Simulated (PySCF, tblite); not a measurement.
# C3H9AlGe: geometry, infrared bands and NMR shifts

What infrared bands and NMR shifts should C3H9AlGe (`[AlH2][CH2]/C=[CH]/[GeH3]`) show?

Programs: tblite 0.8.0 and PySCF 2.14.0, with density-fitted response routines of our own. Each step states its level of theory. These are calculated values for one molecule in the gas phase, unless marked as measured. Atoms are numbered from 0 throughout.

## Step 1: The starting structure

14 atoms, charge 0, multiplicity 1; geometry from: force field or distance geometry start.

Bonds of the start (Å): Al0–C1 1.99, C1–C2 1.52, C2–C3 1.34, C3–Ge4 1.93, Al0–H5 1.60, Al0–H6 1.60, C1–H7 1.10, C1–H8 1.12, C2–H9 1.08, C3–H10 1.08, Ge4–H11 1.55, Ge4–H12 1.55, Ge4–H13 1.56.

## Step 2: Geometry optimisation with GFN2-xTB

The job: settings as JSON, then the geometry in Å.

```
{"job": {"kind": "relax", "xc": "GFN2-xTB", "basis": "xTB"}, "charge": 0, "multiplicity": 1}
Al    -2.300400     1.356800     0.163700
C     -1.648400    -0.515100    -0.015700
C     -0.174500    -0.612900     0.331500
C      0.756000    -0.185100    -0.535700
Ge     2.618900    -0.327400    -0.064500
H     -2.179900     2.126800     1.555400
H     -2.964700     2.092700    -1.098300
H     -1.824400    -0.895200    -1.028400
H     -2.215800    -1.144100     0.711300
H      0.103600    -1.037700     1.287900
H      0.479700     0.227700    -1.491100
H      2.979300    -1.814800     0.179700
H      2.889100     0.498500     1.222700
H      3.480700     0.229300    -1.240600
```

Launch:

```bash
> OMP_NUM_THREADS=1 python probes_run.py task.json out
```

The driver reads the jobs from task.json and runs them one after another.

**Question.** This job is followed by: GFN2-xTB harmonic vibrations, gas phase; GIAO PBE0/pcSseg-1 NMR shielding, non-relativistic, gas phase. What will the session give for the following? strongest single infrared mode (GFN2-xTB); zero-point energy (GFN2-xTB); ¹³C shifts against TMS (PBE0/pcSseg-1); ¹H shifts against TMS (PBE0/pcSseg-1, means over atoms taken as alike); ²⁷Al shifts against AlH4- (PBE0/pcSseg-1); ⁷³Ge shifts against GeMe4 (PBE0/pcSseg-1).

As calculated:

| quantity | value |
| --- | --- |
| strongest single infrared mode (GFN2-xTB) | 774 cm⁻¹, 705 km/mol |
| zero-point energy (GFN2-xTB) | 56.8 kcal/mol |
| ¹³C shifts against TMS (PBE0/pcSseg-1) | 150.7, 124.9, 31.1 ppm |
| ¹H shifts against TMS (PBE0/pcSseg-1, means over atoms taken as alike) | 6.52, 5.94, 5.26, 3.76, 2.45 ppm |
| ²⁷Al shifts against AlH4- (PBE0/pcSseg-1) | 195.0 ppm |
| ⁷³Ge shifts against GeMe4 (PBE0/pcSseg-1) | -234 ppm |

What this shows: Over 133 steps the energy fell by 0.247 eV; of the close pairs, Ge4–H13 changed most, 1.561 to 1.497 Å. The lowest mode is imaginary (24i cm⁻¹), so the xTB geometry is not a minimum. The strongest single mode, at 774 cm⁻¹, is carried by H6, H5, H12, H13. Unscaled tight-binding wavenumbers are off by several per cent, some by more. Its intensities can rank the bands wrongly. Spin-orbit coupling is left out, which matters for shieldings and couplings at and beside the heavy atoms.

Wall time with 14 atoms in the input: PBE0/pcSseg-1 NMR shielding in PySCF, 37 s, on one thread of Arm Neoverse N1. The hosts were shared, so the times are rough.
